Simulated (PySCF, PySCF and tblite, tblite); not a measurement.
# C2H8BGe−: a scan of pyramidal angle, part 3 of 3

PySCF and tblite. Atoms count from 0. The steps go on from the part before.

## 16. Couplings, coordinate held at 59.3: B3LYP/pcseg-1+pcJ-1

The job: settings as JSON, then the geometry in Å.

```
{"job": {"kind": "j", "xc": "B3LYP", "basis": {"default": "pcseg-1", "H": "pcJ-1", "B": "pcJ-1"}, "nuclei": ["H", "B"], "every": 2, "pop": false}, "charge": -1, "multiplicity": 1}
C     -0.669272    -1.338508     0.052880
B      0.155381     0.005371    -0.223254
C     -0.724365     1.318436     0.023091
Ge     2.096814     0.033246    -0.975880
H     -0.032209    -2.205682     0.232529
H     -1.370650    -1.267343     0.891907
H     -1.270200    -1.569551    -0.834194
H     -1.017656     1.397922     1.074226
H     -0.213029     2.247999    -0.234786
H     -1.656281     1.286901    -0.554308
H      2.329010     1.184265     0.188715
H      2.401765    -0.994769     0.284450
```

Standard output:

```text
coarse grid: 42736 points
cycle   1  E = -2182.6130914132  dE = -7.256e-01  |g| = 5.316e-01  |ddm| = 2.835e+00
cycle   2  E = -2182.5612434586  dE =  5.185e-02  |g| = 6.840e-01  |ddm| = 1.817e+00
cycle   3  E = -2182.7021500556  dE = -1.409e-01  |g| = 7.603e-02  |ddm| = 9.976e-01
cycle   4  E = -2182.7043963392  dE = -2.246e-03  |g| = 3.160e-02  |ddm| = 1.995e-01
cycle   5  E = -2182.7047470024  dE = -3.507e-04  |g| = 5.522e-03  |ddm| = 4.908e-02
cycle   6  E = -2182.7047572349  dE = -1.023e-05  |g| = 1.713e-03  |ddm| = 1.222e-02
cycle   7  E = -2182.7047582273  dE = -9.924e-07  |g| = 1.599e-04  |ddm| = 2.869e-03
final grid: 89640 points
cycle   8  E = -2182.7047518121  dE = -4.448e-08  |g| = 1.174e-04  |ddm| = 1.627e-03
cycle   9  E = -2182.7047518119  dE =  1.810e-10  |g| = 1.154e-04  |ddm| = 4.192e-04
cycle  10  E = -2182.7047518167  dE = -4.794e-09  |g| = 2.374e-05  |ddm| = 2.181e-04
cycle  11  E = -2182.7047518169  dE = -1.965e-10  |g| = 4.873e-06  |ddm| = 4.293e-05
converged SCF energy = -2182.7047518169

Indirect spin-spin couplings (Hz)
  i      j    bonds     total        FC       PSO       DSO        SD
  1 B    4 H    2     -6.310    -5.942    -0.413    -0.041     0.086
  1 B    5 H    2     -3.107    -2.970    -0.098    -0.119     0.080
  1 B    6 H    2     -3.658    -3.959     0.077     0.020     0.204
  1 B    7 H    2     -3.216    -3.359     0.022    -0.042     0.163
  1 B    8 H    2     -5.067    -4.628    -0.455    -0.051     0.067
  1 B    9 H    2     -4.948    -5.042     0.013    -0.053     0.135
  1 B   10 H    2     -8.444    -8.243    -0.541     0.363    -0.023
  1 B   11 H    2     -8.376    -8.179    -0.529     0.359    -0.027
  4 H    5 H    2    -10.125    -9.875     2.193    -2.443         -
  4 H    6 H    2    -16.357   -16.224     2.194    -2.327         -
  4 H    7 H    4     -0.213    -0.026     0.830    -1.018         -
  4 H    8 H    4      1.509     1.899     1.107    -1.497         -
  4 H   10 H    4     -0.871    -0.180     0.328    -1.019         -
  4 H   11 H    4      2.974     1.616    -0.758     2.115         -
  5 H    6 H    2    -16.436   -16.273     2.187    -2.350         -
  5 H    7 H    4      0.263    -0.169    -0.639     1.071         -
  5 H    9 H    4      1.014     0.837    -0.032     0.209         -
  5 H   10 H    4      5.477     5.680     0.472    -0.674         -
  6 H    7 H    4      1.997     2.152     0.784    -0.939         -
  6 H    8 H    4     -0.671    -0.427     0.952    -1.197         -
  6 H    9 H    4      1.347     1.014    -0.367     0.701         -
  6 H   10 H    4      1.808     2.633     0.690    -1.515         -
  6 H   11 H    4      6.372     6.425     0.585    -0.638         -
  7 H    8 H    2    -13.484   -13.291     2.185    -2.377         -
  7 H    9 H    2    -17.209   -17.049     2.190    -2.350         -
  7 H   10 H    4      2.002     1.421     0.105     0.477         -
  7 H   11 H    4      6.613     6.686     0.307    -0.379         -
  8 H    9 H    2    -11.875   -11.668     2.198    -2.405         -
  8 H   10 H    4      1.377     0.144    -0.625     1.858         -
  8 H   11 H    4     -0.168     0.695     0.406    -1.269         -
  9 H   10 H    4      7.527     7.628     0.754    -0.855         -
  9 H   11 H    4     -0.670    -0.041     0.720    -1.349         -
 10 H   11 H    2    -10.762   -11.711     0.052     0.897         -
```

Run time: 13 s. Hardware: 1 thread of Intel Xeon 6975P-C, shared host; peak memory 0.83 GiB.

In short: HOMO -0.25 eV, LUMO 4.08 eV.

## 17. Couplings, coordinate held at -36.9: B3LYP/pcseg-1+pcJ-1

The job: settings as JSON, then the geometry in Å.

```
{"job": {"kind": "j", "xc": "B3LYP", "basis": {"default": "pcseg-1", "H": "pcJ-1", "B": "pcJ-1"}, "nuclei": ["H", "B"], "every": 2, "pop": false}, "charge": -1, "multiplicity": 1}
C     -0.741932    -1.352139     0.053889
B      0.100667     0.007830    -0.142930
C     -0.818619     1.327014    -0.028391
Ge     1.965025     0.073722     0.326848
H     -0.110536    -2.244199     0.078163
H     -1.329666    -1.354113     0.980705
H     -1.460268    -1.495489    -0.761081
H     -1.403479     1.353614     0.899879
H     -0.239993     2.253864    -0.063924
H     -1.546049     1.376620    -0.846432
H      2.767856     1.257929    -0.347292
H      2.829633    -1.107627    -0.271313
```

Standard output:

```text
coarse grid: 42736 points
cycle   1  E = -2182.6056843415  dE = -6.089e-01  |g| = 5.752e-01  |ddm| = 2.864e+00
cycle   2  E = -2182.4807158494  dE =  1.250e-01  |g| = 8.381e-01  |ddm| = 2.001e+00
cycle   3  E = -2182.7071389132  dE = -2.264e-01  |g| = 1.087e-01  |ddm| = 1.318e+00
cycle   4  E = -2182.7116666672  dE = -4.528e-03  |g| = 5.278e-02  |ddm| = 2.785e-01
cycle   5  E = -2182.7127209055  dE = -1.054e-03  |g| = 7.501e-03  |ddm| = 8.000e-02
cycle   6  E = -2182.7127430657  dE = -2.216e-05  |g| = 1.806e-03  |ddm| = 1.650e-02
cycle   7  E = -2182.7127440324  dE = -9.667e-07  |g| = 3.512e-04  |ddm| = 3.323e-03
final grid: 89640 points
cycle   8  E = -2182.7127085732  dE = -2.776e-08  |g| = 3.684e-04  |ddm| = 2.107e-03
cycle   9  E = -2182.7127085351  dE =  3.812e-08  |g| = 4.864e-04  |ddm| = 1.406e-03
cycle  10  E = -2182.7127086158  dE = -8.071e-08  |g| = 1.020e-04  |ddm| = 8.595e-04
cycle  11  E = -2182.7127086200  dE = -4.233e-09  |g| = 6.710e-06  |ddm| = 1.620e-04
cycle  12  E = -2182.7127086200  dE = -1.273e-11  |g| = 2.019e-06  |ddm| = 1.141e-05
converged SCF energy = -2182.7127086200

Indirect spin-spin couplings (Hz)
  i      j    bonds     total        FC       PSO       DSO        SD
  1 B    4 H    2     -4.751    -4.595    -0.277     0.048     0.073
  1 B    5 H    2     -7.999    -8.179     0.064     0.019     0.097
  1 B    6 H    2     -5.816    -6.123     0.070     0.032     0.205
  1 B    7 H    2     -8.005    -8.186     0.064     0.020     0.097
  1 B    8 H    2     -4.757    -4.601    -0.277     0.047     0.073
  1 B    9 H    2     -5.796    -6.101     0.070     0.031     0.204
  1 B   10 H    2      3.676     4.959    -0.563    -0.855     0.136
  1 B   11 H    2      3.638     4.919    -0.563    -0.852     0.134
  4 H    5 H    2    -12.801   -12.714     2.161    -2.249         -
  4 H    6 H    2    -13.407   -13.271     2.178    -2.314         -
  4 H    7 H    4     -0.505    -0.259     0.947    -1.193         -
  4 H    8 H    4      1.686     2.115     1.110    -1.538         -
  4 H    9 H    4     -0.522    -0.258     1.009    -1.273         -
  4 H   10 H    4     -0.688     1.431     0.408    -2.526         -
  4 H   11 H    4      0.516    -0.115    -0.461     1.092         -
  5 H    6 H    2    -17.865   -17.738     2.162    -2.288         -
  5 H    7 H    4     -2.250    -2.749    -0.700     1.200         -
  5 H    8 H    4     -0.505    -0.258     0.949    -1.196         -
  5 H    9 H    4     -0.937    -0.940     0.419    -0.416         -
  5 H   10 H    4     -1.375     0.222     0.610    -2.207         -
  5 H   11 H    4      2.250     2.944     0.526    -1.220         -
  6 H    7 H    4     -0.947    -0.947     0.427    -0.427         -
  6 H    8 H    4     -0.531    -0.268     1.008    -1.272         -
  6 H    9 H    4     -0.438    -0.798    -0.450     0.810         -
  6 H   10 H    4      7.864     8.974     0.568    -1.679         -
  6 H   11 H    4      1.467     1.791     0.462    -0.785         -
  7 H    8 H    2    -12.832   -12.744     2.161    -2.249         -
  7 H    9 H    2    -17.867   -17.740     2.161    -2.287         -
  7 H   10 H    4      2.251     2.952     0.525    -1.225         -
  7 H   11 H    4     -1.364     0.232     0.609    -2.204         -
  8 H    9 H    2    -13.365   -13.226     2.179    -2.317         -
  8 H   10 H    4      0.500    -0.118    -0.455     1.073         -
  8 H   11 H    4     -0.720     1.394     0.409    -2.523         -
  9 H   10 H    4      1.476     1.807     0.464    -0.794         -
  9 H   11 H    4      7.825     8.933     0.570    -1.678         -
 10 H   11 H    2      4.481     5.809     0.485    -1.813         -
```

Run time: 14 s. Hardware: 1 thread of Intel Xeon 6975P-C, shared host; peak memory 0.82 GiB.

In short: HOMO 0.31 eV, LUMO 4.23 eV.

## 18. Couplings, coordinate held at 37: B3LYP/pcseg-1+pcJ-1

The job: settings as JSON, then the geometry in Å.

```
{"job": {"kind": "j", "xc": "B3LYP", "basis": {"default": "pcseg-1", "H": "pcJ-1", "B": "pcJ-1"}, "nuclei": ["H", "B"], "every": 2, "pop": false}, "charge": -1, "multiplicity": 1}
C     -0.742865    -1.358791     0.064085
B      0.112173     0.005863     0.115709
C     -0.813020     1.323532     0.039467
Ge     1.920975     0.046264    -0.540309
H     -0.126912    -2.257587     0.152637
H     -1.488550    -1.402506     0.865340
H     -1.301276    -1.451715    -0.875564
H     -1.220779     1.570128     1.026639
H     -0.256847     2.203219    -0.293551
H     -1.677625     1.217722    -0.628513
H      2.764555     1.284790    -0.031873
H      2.858521    -1.082083     0.052130
```

Standard output:

```text
coarse grid: 42736 points
cycle   1  E = -2182.6059097830  dE = -6.092e-01  |g| = 5.737e-01  |ddm| = 2.861e+00
cycle   2  E = -2182.4833053863  dE =  1.226e-01  |g| = 8.335e-01  |ddm| = 1.986e+00
cycle   3  E = -2182.7068910769  dE = -2.236e-01  |g| = 1.077e-01  |ddm| = 1.306e+00
cycle   4  E = -2182.7113394675  dE = -4.448e-03  |g| = 5.221e-02  |ddm| = 2.753e-01
cycle   5  E = -2182.7123687113  dE = -1.029e-03  |g| = 7.423e-03  |ddm| = 7.895e-02
cycle   6  E = -2182.7123903863  dE = -2.168e-05  |g| = 1.801e-03  |ddm| = 1.628e-02
cycle   7  E = -2182.7123913477  dE = -9.614e-07  |g| = 3.474e-04  |ddm| = 3.306e-03
final grid: 89640 points
cycle   8  E = -2182.7124405616  dE = -3.334e-08  |g| = 3.672e-04  |ddm| = 2.043e-03
cycle   9  E = -2182.7124405216  dE =  4.007e-08  |g| = 4.927e-04  |ddm| = 1.427e-03
cycle  10  E = -2182.7124406052  dE = -8.364e-08  |g| = 1.015e-04  |ddm| = 8.653e-04
cycle  11  E = -2182.7124406093  dE = -4.125e-09  |g| = 7.632e-06  |ddm| = 1.645e-04
cycle  12  E = -2182.7124406093  dE = -2.274e-12  |g| = 2.500e-06  |ddm| = 1.353e-05
converged SCF energy = -2182.7124406093

Indirect spin-spin couplings (Hz)
  i      j    bonds     total        FC       PSO       DSO        SD
  1 B    4 H    2     -5.006    -4.861    -0.268     0.039     0.084
  1 B    5 H    2     -5.235    -5.479     0.047     0.015     0.182
  1 B    6 H    2     -7.959    -8.187     0.080     0.043     0.105
  1 B    7 H    2     -6.798    -7.172     0.093     0.050     0.231
  1 B    8 H    2     -4.388    -4.246    -0.266     0.061     0.064
  1 B    9 H    2     -7.373    -7.462     0.021    -0.013     0.081
  1 B   10 H    2      3.576     4.855    -0.561    -0.842     0.125
  1 B   11 H    2      3.807     5.086    -0.562    -0.856     0.138
  4 H    5 H    2    -12.558   -12.397     2.186    -2.346         -
  4 H    6 H    2    -13.829   -13.754     2.162    -2.237         -
  4 H    7 H    4     -0.772    -0.520     0.963    -1.214         -
  4 H    8 H    4      1.278     1.705     1.107    -1.534         -
  4 H    9 H    4     -0.259     0.006     1.011    -1.275         -
  4 H   10 H    4     -1.243     0.799     0.410    -2.452         -
  4 H   11 H    4      0.530    -0.073    -0.437     1.040         -
  5 H    6 H    2    -17.667   -17.544     2.160    -2.283         -
  5 H    7 H    4     -0.658    -0.948    -0.279     0.569         -
  5 H    8 H    4     -0.196     0.088     1.064    -1.348         -
  5 H    9 H    4     -0.477    -0.644     0.029     0.138         -
  5 H   10 H    4      8.134     9.243     0.594    -1.703         -
  5 H   11 H    4      1.118     1.522     0.521    -0.925         -
  6 H    7 H    4     -1.492    -1.356     0.743    -0.880         -
  6 H    8 H    4     -0.484    -0.302     0.809    -0.990         -
  6 H    9 H    4     -1.867    -2.356    -0.673     1.163         -
  6 H   10 H    4     -0.689     0.979     0.591    -2.260         -
  6 H   11 H    4      2.672     3.371     0.472    -1.170         -
  7 H    8 H    2    -15.230   -15.140     2.171    -2.262         -
  7 H    9 H    2    -17.672   -17.536     2.162    -2.298         -
  7 H   10 H    4      2.292     2.447     0.323    -0.478         -
  7 H   11 H    4      6.650     7.777     0.518    -1.646         -
  8 H    9 H    2    -11.342   -11.232     2.161    -2.272         -
  8 H   10 H    4      0.717     0.139    -0.445     1.024         -
  8 H   11 H    4      0.619     2.865     0.418    -2.663         -
  9 H   10 H    4      1.464     2.163     0.616    -1.316         -
  9 H   11 H    4     -1.930    -0.467     0.638    -2.100         -
 10 H   11 H    2      4.328     5.664     0.486    -1.822         -
```

It took 13 s on 1 thread of Intel Xeon 6975P-C, shared host; peak memory 0.82 GiB.

In short: HOMO 0.32 eV, LUMO 4.25 eV.

## 19. The scan in numbers

The job: settings as JSON, then the geometry in Å.

```
{"job": {"smiles": "C[B](C)[GeH2-]", "charge": -1, "mult": 1, "motion": "pyramidal angle", "what": "anion", "atoms": [3], "drives": [{"terms": [["t", [11, 1, 10, 3], 0.3333333333333333], ["t", [1, 10, 11, 3], 0.3333333333333333], ["t", [10, 11, 1, 3], 0.3333333333333333]], "values": [-1.3, -1, -0.7, -0.35, 0, 0.35, 0.7, 1, 1.3], "scaled": true}], "study": "scan", "seed": 219, "jobs": [{"kind": "nmr", "xc": "CAM-B3LYP", "basis": "pcSseg-1", "every": 1}, {"kind": "j", "xc": "B3LYP", "basis": {"default": "pcseg-1", "H": "pcJ-1", "B": "pcJ-1"}, "nuclei": ["H", "B"], "every": 2}], "xc": "CAM-B3LYP", "basis": "pcSseg-1", "kind": "scan"}, "charge": -1, "multiplicity": 1}
C     -0.718543    -1.347553     0.062773
B      0.143685     0.005180    -0.009642
C     -0.786754     1.313061     0.032241
Ge     1.987426     0.039160    -0.773940
H     -0.112069    -2.247372     0.190792
H     -1.452770    -1.333054     0.875523
H     -1.288680    -1.483004    -0.863955
H     -1.145651     1.485580     1.052419
H     -0.264916     2.222921    -0.273365
H     -1.682362     1.225829    -0.596280
H      2.615394     1.246657     0.080616
H      2.702855    -1.044551     0.172697
```

Standard output:

```text
coordinate    xTB      DFT (kcal/mol)
   -59.30    3.528    5.561
   -49.50    0.015    0.281
   -36.90    3.004    0.000
   -19.60   10.552    1.420
     0.00   14.807    1.826
    19.60   10.560    1.378
    37.00    3.067    0.151
    49.50    0.000    0.172
    59.30    3.484    5.437
```

Shieldings (ppm) of atoms that vary much, hydrogens weighed ten times:

| coordinate (°) | DFT energy (kcal/mol) | Ge3 | B1 | C0 | C2 | H4 |
| --- | --- | --- | --- | --- | --- | --- |
| -59.3 | 5.56 | 1775 | -40.7 | 161.7 | 161.8 | 29.66 |
| -49.5 | 0.28 | 1736 | -27.2 | 165.7 | 165.7 | 29.91 |
| -36.9 | 0.00 | 1651 | 5.1 | 169.1 | 169.2 | 30.23 |
| -19.6 | 1.42 | 1603 | 37.2 | 172.5 | 172.5 | 30.59 |
| 0.0 | 1.83 | 1602 | 49.2 | 173.9 | 174.0 | 30.78 |
| 19.6 | 1.38 | 1602 | 37.3 | 172.4 | 172.5 | 30.60 |
| 37.0 | 0.15 | 1651 | 4.8 | 169.1 | 169.1 | 30.25 |
| 49.5 | 0.17 | 1738 | -27.0 | 165.6 | 165.6 | 29.90 |
| 59.3 | 5.44 | 1781 | -40.9 | 161.6 | 162.3 | 29.64 |

Couplings (Hz) that vary most:

| coordinate (°) | B1–H10 | B1–H11 | H10–H11 | H5–H10 | H9–H11 | H9–H10 |
| --- | --- | --- | --- | --- | --- | --- |
| -59.3 | -8.3 | -8.3 | -10.8 | 1.1 | 6.1 | 0.3 |
| -36.9 | 3.7 | 3.6 | 4.5 | -1.4 | 7.8 | 1.5 |
| 0.0 | 19.0 | 18.9 | 12.7 | -1.9 | -1.7 | -2.2 |
| 37.0 | 3.6 | 3.8 | 4.3 | 8.1 | -1.9 | 1.5 |
| 59.3 | -8.4 | -8.4 | -10.8 | 5.5 | -0.7 | 7.5 |

## 20. What came out

What follows sums up all 3 parts.

```
                   quantity                         value
energy range along the scan  DFT 5.56, xTB 14.81 kcal/mol
            range of σ(Ge3)              1602 to 1781 ppm
```

**Reading.** The coupling B1–H10 swings from -8.4 to 19.0 Hz along the coordinate. The DFT energy changes by 5.56 kcal/mol over the points computed, against kT of 0.59 kcal/mol at 298 K.

The anion's highest level is positive in at least one run, so there the basis alone may hold the extra electron.
